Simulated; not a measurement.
**NbAs3Ru: a trial structure relaxed**

The task: take a trial cell of NbAs3Ru to zero force and stress.

Computed with an electronic-structure code (DFT PBE, scalar-relativistic, plane waves, PAW, unless a step's input says otherwise).

### 1 The structure to begin with

Symmetry: Pm-3m, No. 221, cubic system. The conventional cell has a = 4.418 Å, b = 4.418 Å, c = 4.418 Å, α = 90.00°, β = 90.00°, γ = 90.00°. Nb (site symmetry m-3m) is surrounded by 6 As at 2.21 Å. Around As (site symmetry 4/mmm) lie 2 Nb at 2.21 Å and 4 Ru at 3.12 Å. Ru (site symmetry m-3m) is surrounded by 12 As at 3.12 Å.

Coordinates:

```xyz
5
Lattice="4.4178 0.0000 0.0000 0.0000 4.4178 0.0000 0.0000 0.0000 4.4178" Properties=species:S:1:pos:R:3 pbc="T T T"
Nb    2.2089    2.2089    2.2089
As    0.0000    2.2089    2.2089
As    2.2089    0.0000    2.2089
As    2.2089    2.2089    0.0000
Ru    0.0000    0.0000    0.0000
```

Recipe of the guess: species swapped into a database cell of KMgH3 (Pm-3m, No. 221), with Ru on the K sites, Nb on the Mg sites and As on the H sites. The dimensions are guesses.

### 2 Probe: one point on a coarse mesh

Contents of input.yaml:

```yaml
crystal:
  lattice:
    - [4.41782677, 0.0, 0.0]
    - [0.0, 4.41782677, 0.0]
    - [0.0, 0.0, 4.41782677]
  atoms:
    - { symbol: Nb, position: [0.5, 0.5, 0.5] }
    - { symbol: As, position: [0.0, 0.5, 0.5] }
    - { symbol: As, position: [0.5, 0.0, 0.5] }
    - { symbol: As, position: [0.5, 0.5, 0.0] }
    - { symbol: Ru, position: [0.0, 0.0, 0.0] }
basis:
  ecutwfc: 420
kpoints:
  mp_grid: { grid: [4, 4, 4] }
hamiltonian:
  xc: pbe
scf:
  occupations: { method: gaussian, width: 0.1 }
  lower_state_search: "off"
output:
  forces: true
  stress: true
  eigenvalues: true
```

Run with:

```sh
dft run input.yaml --threads 1 --pin off --max-ram 2048MiB --backend cpu --events-out ev --progress --plain --runs-dir out
```

The program printed, shortened:

```text
[...]
SCF converged after 7 iterations
Free energy (F): -24990.571068 eV
[...]
E sigma→0 (E₀):  -24990.558209 eV
Entropy (-TS):   -0.025719 eV (-5.144 meV/atom)
Fermi energy:    15.538314 eV
[...]
--- Forces (eV/Å), atoms counted from 1 ---
  atom   1  Nb     0.00000000    -0.00000000     0.00000000
  atom   2  As     0.00000000     0.00000000    -0.00000000
  atom   3  As    -0.00000000     0.00000000     0.00000000
  atom   4  As    -0.00000000    -0.00000000     0.00000000
  atom   5  Ru    -0.00000000     0.00000000     0.00000000
[...]
--- Stress (GPa, compression-positive) ---
       47.471892      -0.000000       0.000000
        0.000000      47.471892       0.000000
        0.000000       0.000000      47.471892
  P = ⅓ Tr σ = 47.4719 GPa (474.719 kbar)
--- Band table (eV; the first three rows and the last of 10) ---
[...]
```

Wall time 2 s (1 thread of Intel Xeon 6975P-C (Granite Rapids), shared host); peak memory 0.43 GiB.

Read-out: pressure 47.5 GPa, largest force 0.00 eV/Å, gap on this mesh none (metal). A cheap, loose relaxation comes first.

### 3 Coarse relaxation

Changes to input.yaml since step 2:

```diff
@@ -24 +24,6 @@
   eigenvalues: true
+relax:
+  adjacent_minimum: "off"
+  f_tol: 0.04
+  max_steps: 70
+  cell: { stress_tol: 0.4 }
```

Run with:

```sh
dft run input.yaml --threads 1 --pin off --max-ram 2048MiB --backend cpu --events-out ev --progress --plain --runs-dir out
```

The program printed:

```text
Warning: RAYON_NUM_THREADS=1 ignored (pool sized by the plan → 1); use --threads N
Engine: dft, x86_64-unknown-linux-gnu
Pseudopotentials: kind: paw
Pseudopotential: Nb, paw, valence charge 13, recommended cutoff 420 eV (normal), Nb.paw
Pseudopotential: As, paw, valence charge 15, recommended cutoff 420 eV (normal), As.paw
Pseudopotential: Ru, paw, valence charge 16, recommended cutoff 420 eV (normal), Ru.paw
Functional definition: PBE
  parameter kappa = 0.804
  parameter beta = 0.06672455060314922
  exchange = pbe_x(kappa = kappa, mu = beta*pi^2/3)
  correlation = pbe_c(beta = beta)
Crystal: 5 atoms, lattice volume = 86.224 Å³
Basis set: ecut = 420 eV, 1743 PW (Γ), exchange–correlation on 60×60×60 points (8 copies of the dense FFT grid, shifted against one another)
Bands: 45, of which v1, the nominal top of the filled ones, is band 37 counted from 1 (36 counted from 0)
Symmetry: 48 space group operations
Space group: Pm-3m (ITA 221), of the structure as read, at distance tolerance 4.4e-5 Å
k-points: 10 of 64
Non-local potential: Nb, projectors of the file, l = 0: 3, l = 1: 2, l = 2: 2, l = 3: 1
Non-local potential: As, projectors of the file, l = 0: 2, l = 1: 2, l = 2: 3, l = 3: 1
Non-local potential: Ru, projectors of the file, l = 0: 3, l = 1: 2, l = 2: 2, l = 3: 1
PAW form: soft (Blöchl's): semilocal exchange-correlation on the pseudo side does not see the compensation charge
PAW one-centre angular grid: Nb, 590 points (default); XC on 64 Gauss nodes
PAW one-centre angular grid: As, 590 points (default); XC on 64 Gauss nodes
PAW one-centre angular grid: Ru, 590 points (default); XC on 64 Gauss nodes
Initial density: superposition of atomic densities (neutral atoms: chi_scale 0, normalization atom), corrected by the library's trained network
Initial wavefunctions: pseudopotential atomic-orbital guess
Functional: x = pbe(κ = 0.804, μ = 0.2195149727645171), c = pbe(β = 0.06672455060314922)
SCF iter   1: F=—  HF=-24990.596612 eV  |F-HF|=—  |Δ(HF+E_count)|=         —  Δρ=7.18e-3  dr2=1.47e-1  ethr=1.77e-3  ⟨swp⟩=6.5  Hψ=1607  notcnv=0  defer=1
preconditioner: auto → Resta (q_TF=auto, 2.660 Å⁻¹)  ε∞=9.5  [insulator: Δε(μ)=0.109 eV  Ē_g=7.250 eV  σ=0.100 eV  W_gap=0.53  n_scr=26 (ndim 8)  ℏωp=21.2 eV  f_vac=0.000  D(μ)=5.27/eV (n_scr^D=56)  ε∞_Penn≈9.5]
SCF iter   2: F=—  HF=-24990.581840 eV  |F-HF|=—  |Δ(HF+E_count)|=   1.48e-2  Δρ=4.49e-3  dr2=6.15e-2  ethr=1.98e-4  ⟨swp⟩=1.0  Hψ=530  notcnv=0  defer=1
SCF iter   3: F=—  HF=-24990.571611 eV  |F-HF|=—  |Δ(HF+E_count)|=   1.02e-2  Δρ=8.86e-4  dr2=6.96e-4  ethr=8.30e-5  ⟨swp⟩=2.0  Hψ=589  notcnv=0  defer=1
SCF iter   4: F=—  HF=-24990.570958 eV  |F-HF|=—  |Δ(HF+E_count)|=   6.53e-4  Δρ=5.62e-4  dr2=3.19e-4  ethr=9.40e-7  ⟨swp⟩=2.0  Hψ=758  notcnv=0  defer=1
SCF iter   5: F=—  HF=-24990.570979 eV  |F-HF|=—  |Δ(HF+E_count)|=   2.10e-5  Δρ=2.05e-4  dr2=8.86e-5  ethr=4.31e-7  ⟨swp⟩=2.0  Hψ=476  notcnv=0  defer=1
SCF iter   6: F=—  HF=-24990.571068 eV  |F-HF|=—  |Δ(HF+E_count)|=   8.85e-5  Δρ=5.53e-5  dr2=4.53e-6  ethr=1.20e-7  ⟨swp⟩=1.1  Hψ=440  notcnv=0  defer=1
SCF iter   7: F=-24990.571068 eV  HF=-24990.571068 eV  |F-HF|=3.16e-8  |Δ(HF+E_count)|=   5.36e-7  Δρ=1.05e-5  dr2=8.41e-8  ethr=1.35e-10  ⟨swp⟩=8.1  Hψ=1984  notcnv=0
SCF 1 converged in 7 iterations: F = -24990.571068 eV  dr2 = 8.41e-8
relax step   1: F+E_penalty+E_count = -24990.57106834 eV  Δ(F+E_penalty+E_count) = +0.000e0 eV  max|allowed force component| = 4.391e-30 eV/Å  Δτ_max = 0.0000 Å  P = +47.472 GPa  Ω = 86.224 Å³  (7 SCF iters, dr2 threshold 1.00e-7 eV, accepted)
Crystal: 5 atoms, lattice volume = 99.459 Å³
Basis set: ecut = 420 eV, 1935 PW (Γ), exchange–correlation on 60×60×60 points (8 copies of the dense FFT grid, shifted against one another)
Initial density: handed on by an earlier stage of this run
Initial wavefunctions: those handed on with the density
SCF iter   1: F=—  HF=-24993.545331 eV  |F-HF|=—  |Δ(HF+E_count)|=         —  Δρ=3.41e-2  dr2=3.60e0  ethr=3.10e-3  ⟨swp⟩=6.8  Hψ=1750  notcnv=0
preconditioner: auto → Kerker (q_TF=auto, 2.597 Å⁻¹)  [metal: Δε(μ)=0.054 eV  Ē_g=6.638 eV  σ=0.100 eV  W_gap=0.30  n_scr=26 (ndim 8)  ℏωp=19.7 eV  f_vac=0.000  D(μ)=6.59/eV (n_scr^D=80)]
SCF iter   2: F=—  HF=-24993.316908 eV  |F-HF|=—  |Δ(HF+E_count)|=   2.28e-1  Δρ=1.75e-2  dr2=1.05e0  ethr=3.10e-3  ⟨swp⟩=1.8  Hψ=544  notcnv=0  defer=8
SCF iter   3: F=—  HF=-24993.205019 eV  |F-HF|=—  |Δ(HF+E_count)|=   1.12e-1  Δρ=2.98e-3  dr2=3.38e-2  ethr=1.42e-3  ⟨swp⟩=2.1  Hψ=552  notcnv=0  defer=13
SCF iter   4: F=—  HF=-24993.201833 eV  |F-HF|=—  |Δ(HF+E_count)|=   3.19e-3  Δρ=8.64e-4  dr2=1.17e-3  ethr=4.57e-5  ⟨swp⟩=2.2  Hψ=806  notcnv=0  defer=10
SCF iter   5: F=—  HF=-24993.201062 eV  |F-HF|=—  |Δ(HF+E_count)|=   7.71e-4  Δρ=5.56e-4  dr2=4.36e-4  ethr=1.58e-6  ⟨swp⟩=2.0  Hψ=753  notcnv=0  defer=10
SCF iter   6: F=—  HF=-24993.200857 eV  |F-HF|=—  |Δ(HF+E_count)|=   2.05e-4  Δρ=1.76e-4  dr2=6.84e-5  ethr=5.89e-7  ⟨swp⟩=2.0  Hψ=772  notcnv=0  defer=10
SCF iter   7: F=—  HF=-24993.200861 eV  |F-HF|=—  |Δ(HF+E_count)|=   4.08e-6  Δρ=5.76e-5  dr2=5.31e-6  ethr=9.25e-8  ⟨swp⟩=3.0  Hψ=844  notcnv=0  defer=10
SCF iter   8: F=—  HF=-24993.200862 eV  |F-HF|=—  |Δ(HF+E_count)|=   5.84e-7  Δρ=1.82e-5  dr2=7.77e-7  ethr=7.17e-9  ⟨swp⟩=2.6  Hψ=732  notcnv=0  defer=10
SCF iter   9: F=-24993.200862 eV  HF=-24993.200862 eV  |F-HF|=1.78e-8  |Δ(HF+E_count)|=   5.49e-8  Δρ=3.47e-6  dr2=2.49e-8  ethr=6.76e-10  ⟨swp⟩=9.5  Hψ=1858  notcnv=0
SCF 2 converged in 9 iterations: F = -24993.200862 eV  dr2 = 2.49e-8
relax step   2: F+E_penalty+E_count = -24993.20086210 eV  Δ(F+E_penalty+E_count) = -2.630e0 eV  max|allowed force component| = 5.019e-30 eV/Å  Δτ_max = 0.0000 Å  P = +19.115 GPa  Ω = 99.459 Å³  energy of the carried Pulay correction = -3.126e-3 eV  (9 SCF iters, dr2 threshold 5.00e-7 eV, accepted)
Crystal: 5 atoms, lattice volume = 110.897 Å³
Basis set: ecut = 420 eV, 2109 PW (Γ), exchange–correlation on 60×60×60 points (8 copies of the dense FFT grid, shifted against one another)
SCF iter   1: F=—  HF=-24994.228326 eV  |F-HF|=—  |Δ(HF+E_count)|=         —  Δρ=2.77e-2  dr2=2.66e0  ethr=3.10e-3  ⟨swp⟩=7.1  Hψ=1687  notcnv=0
preconditioner: auto → Kerker (q_TF=auto, 2.550 Å⁻¹)  [metal: Δε(μ)=0.029 eV  Ē_g=6.125 eV  σ=0.100 eV  W_gap=0.16  n_scr=26 (ndim 8)  ℏωp=18.7 eV  f_vac=0.002  D(μ)=7.43/eV (n_scr^D=80)]
SCF iter   2: F=—  HF=-24994.092103 eV  |F-HF|=—  |Δ(HF+E_count)|=   1.36e-1  Δρ=1.46e-2  dr2=8.11e-1  ethr=3.10e-3  ⟨swp⟩=1.2  Hψ=532  notcnv=0  defer=2
SCF iter   3: F=—  HF=-24994.032032 eV  |F-HF|=—  |Δ(HF+E_count)|=   6.01e-2  Δρ=2.15e-3  dr2=1.05e-2  ethr=1.10e-3  ⟨swp⟩=2.3  Hψ=552  notcnv=0  defer=8
SCF iter   4: F=—  HF=-24994.024424 eV  |F-HF|=—  |Δ(HF+E_count)|=   7.61e-3  Δρ=1.36e-3  dr2=2.29e-3  ethr=1.42e-5  ⟨swp⟩=2.1  Hψ=821  notcnv=0  defer=10
SCF iter   5: F=—  HF=-24994.024133 eV  |F-HF|=—  |Δ(HF+E_count)|=   2.91e-4  Δρ=3.73e-4  dr2=2.55e-4  ethr=3.09e-6  ⟨swp⟩=2.0  Hψ=575  notcnv=0  defer=10
SCF iter   6: F=—  HF=-24994.023650 eV  |F-HF|=—  |Δ(HF+E_count)|=   4.83e-4  Δρ=1.49e-4  dr2=3.60e-5  ethr=3.45e-7  ⟨swp⟩=2.6  Hψ=866  notcnv=0  defer=11
SCF iter   7: F=—  HF=-24994.023661 eV  |F-HF|=—  |Δ(HF+E_count)|=   1.10e-5  Δρ=5.55e-5  dr2=5.32e-6  ethr=4.87e-8  ⟨swp⟩=2.1  Hψ=594  notcnv=0  defer=11
SCF iter   8: F=-24994.023662 eV  HF=-24994.023662 eV  |F-HF|=7.23e-8  |Δ(HF+E_count)|=   1.51e-6  Δρ=1.12e-5  dr2=1.10e-7  ethr=6.76e-10  ⟨swp⟩=9.3  Hψ=2379  notcnv=0
SCF 3 converged in 8 iterations: F = -24994.023662 eV  dr2 = 1.10e-7
relax step   3: F+E_penalty+E_count = -24994.02366249 eV  Δ(F+E_penalty+E_count) = -8.228e-1 eV  max|allowed force component| = 8.219e-30 eV/Å  Δτ_max = 0.0000 Å  P = +5.112 GPa  Ω = 110.897 Å³  energy of the carried Pulay correction = -5.492e-3 eV  (8 SCF iters, dr2 threshold 5.00e-7 eV, accepted)
[... 12 lines left out ...]
relax step   4: F+E_penalty+E_count = -24994.11074232 eV  Δ(F+E_penalty+E_count) = -8.708e-2 eV  max|allowed force component| = 3.734e-29 eV/Å  Δτ_max = 0.0000 Å  P = +0.821 GPa  Ω = 115.752 Å³  energy of the carried Pulay correction = -6.416e-3 eV  (7 SCF iters, dr2 threshold 5.00e-7 eV, accepted)
[... 10 lines left out ...]
relax step   5: F+E_penalty+E_count = -24994.11317295 eV  Δ(F+E_penalty+E_count) = -2.431e-3 eV  max|allowed force component| = 8.612e-30 eV/Å  Δτ_max = 0.0000 Å  P = +0.041 GPa  Ω = 116.729 Å³  energy of the carried Pulay correction = -6.597e-3 eV  (6 SCF iters, dr2 threshold 5.00e-7 eV, accepted)
[... 11 lines left out ...]
relax step   6: F+E_penalty+E_count = -24994.15020792 eV  Δ(F+E_penalty+E_count) = -3.703e-2 eV  max|allowed force component| = 5.785e-30 eV/Å  Δτ_max = 0.0000 Å  P = +0.676 GPa  Ω = 116.729 Å³  stress off target by 6.76e-1 GPa  SCF on the basis re-selected at this cell (its energy is not comparable with the rows above)  (6 SCF iters)
[... 12 lines left out ...]
relax step   7: F+E_penalty+E_count = -24994.15205832 eV  Δ(F+E_penalty+E_count) = -1.850e-3 eV  max|allowed force component| = 2.141e-30 eV/Å  Δτ_max = 0.0000 Å  P = +0.072 GPa  Ω = 117.585 Å³  energy of the carried Pulay correction = -1.360e-4 eV  (6 SCF iters, dr2 threshold 5.00e-7 eV, accepted)
iter 1 solved again at ethr=6.02e-7 eV; its pass at ethr=3.10e-3 eV (dr2=4.46e-4 eV) is discarded
SCF iter   1: F=—  HF=-24994.152167 eV  |F-HF|=—  |Δ(HF+E_count)|=         —  Δρ=1.62e-5  dr2=9.14e-8  ethr=6.02e-7  ⟨swp⟩=3.0  Hψ=2554  notcnv=0
eigensolver tolerance schedule: the retry pair's looser diagonalisation over-reported the residual by 4874.21 of it (diagonalisation noise at 17.93 of the residual, at the tolerance the schedule requests for it); recorded, not acted on — ethr = c·dr2/N_el stays at c = 1.0e-1
preconditioner: auto → Kerker (q_TF=auto, 2.526 Å⁻¹)  [metal: Δε(μ)=0.082 eV  Ē_g=5.800 eV  σ=0.100 eV  W_gap=0.39  n_scr=26 (ndim 8)  ℏωp=18.1 eV  f_vac=0.000  D(μ)=8.09/eV (n_scr^D=80)]
SCF iter   2: F=—  HF=-24994.152157 eV  |F-HF|=—  |Δ(HF+E_count)|=   1.04e-5  Δρ=8.98e-6  dr2=5.81e-8  ethr=1.24e-10  ⟨swp⟩=3.0  Hψ=1090  notcnv=0
SCF iter   3: F=—  HF=-24994.152157 eV  |F-HF|=—  |Δ(HF+E_count)|=   3.28e-7  Δρ=4.53e-6  dr2=1.69e-8  ethr=7.86e-11  ⟨swp⟩=1.0  Hψ=450  notcnv=0
iter 4 did not close the SCF: its close was put off for the readings that it lacked (scf_convergence_deferred on its scf_iter line)
SCF iter   4: F=-24994.152157 eV  HF=-24994.152157 eV  |F-HF|=1.44e-9  |Δ(HF+E_count)|=   9.63e-8  Δρ=1.15e-6  dr2=2.58e-9  ethr=2.29e-11  ⟨swp⟩=2.0  Hψ=515  notcnv=0
iter 5 did not close the SCF: its close was put off for the readings that it lacked (scf_convergence_deferred on its scf_iter line)
SCF iter   5: F=-24994.152157 eV  HF=-24994.152157 eV  |F-HF|=1.75e-10  |Δ(HF+E_count)|=   1.59e-9  Δρ=2.58e-7  dr2=7.80e-11  ethr=3.48e-12  ⟨swp⟩=2.0  Hψ=581  notcnv=0
SCF iter   6: F=-24994.152157 eV  HF=-24994.152157 eV  |F-HF|=7.28e-12  |Δ(HF+E_count)|=  1.96e-10  Δρ=4.49e-8  dr2=3.74e-12  ethr=1.00e-12  ⟨swp⟩=2.0  Hψ=1277  notcnv=0
SCF 8 converged in 6 iterations: F = -24994.152157 eV  dr2 = 3.74e-12
relax step   8: F+E_penalty+E_count = -24994.15215706 eV  Δ(F+E_penalty+E_count) = -9.874e-5 eV  max|allowed force component| = 1.346e-29 eV/Å  Δτ_max = 0.0000 Å  P = +0.070 GPa  Ω = 117.585 Å³  stress off target by 6.98e-2 GPa  SCF on the basis re-selected at this cell (its energy is not comparable with the rows above)  (6 SCF iters)
basis re-selected at this cell: Δ(F+E_penalty+E_count) = -9.874e-5 eV, ΔP = -0.002 GPa vs the last step (what re-selecting the basis moved, of the pressure what is left beyond the Pulay correction that the steps carried, after the strain that the cell walked since its last selection, with what the two solves' SCF thresholds leave and, on support functions, any second-order correction that the steps lacked; it is no measure of the basis error at this ecutwfc). This SCF's stress stands 6.98e-2 GPa from its target on what of the cell is left free (relax.cell.stress_tol is 4.00e-1 GPa) and its largest allowed force component is 1.35e-29 eV/Å (relax.f_tol is 4.00e-2 eV/Å): within both
SCF converged after 6 iterations
Free energy (F): -24994.152157 eV
Harris-Foulkes:  -24994.152157 eV  (|F-HF|=7.28e-12)
Internal energy: -24994.111703 eV  (E = F + TS)
E sigma→0 (E₀):  -24994.131930 eV
Entropy (-TS):   -0.040454 eV (-8.091 meV/atom)
Fermi energy:    10.170869 eV
--- Per-component energies (eV) ---
  E_band       = -1110.056123
  E_kinetic    = 1216.782798
  E_local      = -8329.454972  (includes V_loc(G=0)·N_el)
  E_nonlocal   = -1543.130729
  E_hartree    = 3930.614404
  E_xc         = -598.048567
  E_vxc        = -681.841965  (∫ρ·V_xc dr)
  E_paw        = -12040.447956  (= ΣΔE_a)
  E_vpaw       = 366.359967  (= ΣTr[D̂ρ^β])
  E_aug_tail   = -0.000142  (compensation charges beyond the density's cutoff)
  E_ewald      = -7630.426540
  E_smearing   = -0.040454  (= −TS)
  E_closure    = 0.000000  (closes the sum)
  Σ components = -24994.152157   (vs F -24994.152157, Δ=0.00e0)
--- Forces (eV/Å), atoms counted from 1 ---
  atom   1  Nb    -0.00000000    -0.00000000     0.00000000
  atom   2  As    -0.00000000     0.00000000    -0.00000000
  atom   3  As     0.00000000    -0.00000000    -0.00000000
  atom   4  As    -0.00000000     0.00000000     0.00000000
  atom   5  Ru     0.00000000     0.00000000     0.00000000
  max |Σ_I F_I| component: 1.68e-29 eV/Å
--- Stress (GPa, compression-positive) ---
        0.069798      -0.000000       0.000000
       -0.000000       0.069798       0.000000
        0.000000       0.000000       0.069798
  P = ⅓ Tr σ = 0.0698 GPa (0.698 kbar)
--- Band table (eV; the first three rows and the last of 10) ---
  k-point 0: bands = ["-61.2304", "-44.6545", "-31.2694", "-31.2694", "-31.2694", "-25.5437", "-25.5437", "-25.5412", "-25.5412", "-25.5412", "-25.5384", "-25.4209", "-25.4209", "-25.4209", "-25.4088", "-25.4088", "-25.4088", "-25.4054", "-25.4054", "-25.3994", "-20.8808", "-20.8808", "-20.8808", "-1.9132", "-0.0326", "-0.0326", "7.0598", "7.0598", "7.0598", "9.2561", "9.2561", "9.2561", "9.6020", "9.6020", "10.1643", "10.1643", "10.1643", "10.2873", "10.2873", "10.2873", "10.8888", "11.4672", "11.4672", "11.4672", "12.6997"]
  k-point 1: bands = ["-61.2304", "-44.6540", "-31.2696", "-31.2694", "-31.2694", "-25.5437", "-25.5430", "-25.5412", "-25.5412", "-25.5412", "-25.5391", "-25.4209", "-25.4195", "-25.4195", "-25.4191", "-25.4108", "-25.4108", "-25.4088", "-25.4054", "-25.4011", "-20.8794", "-20.8794", "-20.8644", "-1.6499", "-0.0469", "-0.0029", "6.4696", "7.1274", "7.1274", "8.2864", "8.2864", "8.7467", "9.0418", "9.3973", "9.7818", "10.1272", "10.1425", "10.1425", "10.9237", "11.1851", "11.1851", "12.1750", "12.1750", "12.2399", "12.6684"]
  k-point 2: bands = ["-61.2304", "-44.6536", "-31.2697", "-31.2694", "-31.2694", "-25.5437", "-25.5419", "-25.5412", "-25.5412", "-25.5412", "-25.5402", "-25.4342", "-25.4210", "-25.4160", "-25.4160", "-25.4149", "-25.4149", "-25.4088", "-25.4054", "-25.4013", "-20.8780", "-20.8780", "-20.8482", "-1.3219", "-0.1141", "0.0275", "6.1023", "7.4484", "7.4484", "7.4873", "7.4873", "7.7606", "8.2932", "9.7310", "9.7744", "9.9354", "10.1104", "10.1104", "11.2787", "11.6848", "11.6848", "12.6309", "12.9885", "12.9885", "13.5520"]
  k-point 9: bands = ["-61.2304", "-44.6518", "-31.2696", "-31.2696", "-31.2696", "-25.5431", "-25.5420", "-25.5420", "-25.5420", "-25.5403", "-25.5403", "-25.4405", "-25.4405", "-25.4405", "-25.4134", "-25.4134", "-25.4134", "-25.4121", "-25.4121", "-25.4121", "-20.8426", "-20.8426", "-20.8426", "0.1281", "0.1281", "0.1281", "4.9957", "5.7758", "5.7758", "5.7758", "6.5105", "6.5105", "9.9217", "9.9217", "9.9217", "9.9692", "9.9692", "10.4393", "12.2353", "12.2353", "12.2353", "12.5660", "12.5660", "12.5660", "17.5788"]
--- Relaxed structure (6 steps of the walk, 6 accepted, 2 SCFs on fresh bases) ---
  F+E_penalty+E_count = -24994.15215706 eV   max|allowed force component| = 1.346e-29 eV/Å   (the final SCF, on the basis selected at the relaxed cell)
  cell:  # Å, volume = 117.5845 Å³
    - [4.899104966713819, 1.9821029010985305e-33, -4.397540039684189e-33]
    - [1.3401262529694514e-33, 4.899104966713819, -2.5679065925163143e-34]
    - [-4.397540039684189e-33, -2.5679065925163143e-34, 4.899104966713819]
  atoms:
    - { symbol: Nb, position: [0.5, 0.5, 0.5] }
    - { symbol: As, position: [4.858971455739312e-36, 0.5, 0.5] }
    - { symbol: As, position: [0.5, -1.5950595549920802e-36, 0.5] }
    - { symbol: As, position: [0.5, 0.5, -4.541094819534806e-38] }
    - { symbol: Ru, position: [-1.160249726114993e-35, 2.7814205759083815e-37, 9.19571700740688e-37] }
```

Wall time 18 s (1 thread of Intel Xeon 6975P-C (Granite Rapids), shared host); peak memory 0.48 GiB.

The steps of the relaxation:

| step | energy from step 1 (eV/cell) | largest force component (eV/Å) | pressure (GPa) | volume (Å³) |
| --- | --- | --- | --- | --- |
| 1 | 0.0000 | 0.0000 | 47.47 | 86.22 |
| 2 | -2.6298 | 0.0000 | 19.12 | 99.46 |
| 3 | -3.4526 | 0.0000 | 5.11 | 110.90 |
| 4 | -3.5397 | 0.0000 | 0.82 | 115.75 |
| 5 | -3.5421 | 0.0000 | 0.04 | 116.73 |
| 6 | -3.5791 | 0.0000 | 0.68 | 116.73 |
| 7 | -3.5810 | 0.0000 | 0.07 | 117.58 |
| 8 | -3.5811 | 0.0000 | 0.07 | 117.58 |

Step 1 is the start. Steps 6, 8 each repeat the geometry before them on a plane-wave basis chosen anew, so the energy can jump there without any move.

|  | before | after | change |
| --- | --- | --- | --- |
| a (Å) | 4.418 | 4.899 | +10.9 % |
| b (Å) | 4.418 | 4.899 | +10.9 % |
| c (Å) | 4.418 | 4.899 | +10.9 % |
| volume (Å³/atom) | 17.24 | 23.52 | +36.4 % |
| shortest distance (Å) | 2.209 | 2.450 | +10.9 % |
| space group (0.01 Å) | Pm-3m | Pm-3m | same |

Forces and stress were held to the start's 48 operations: a distortion of lower symmetry was not tested.

[end of part 1 of 3]
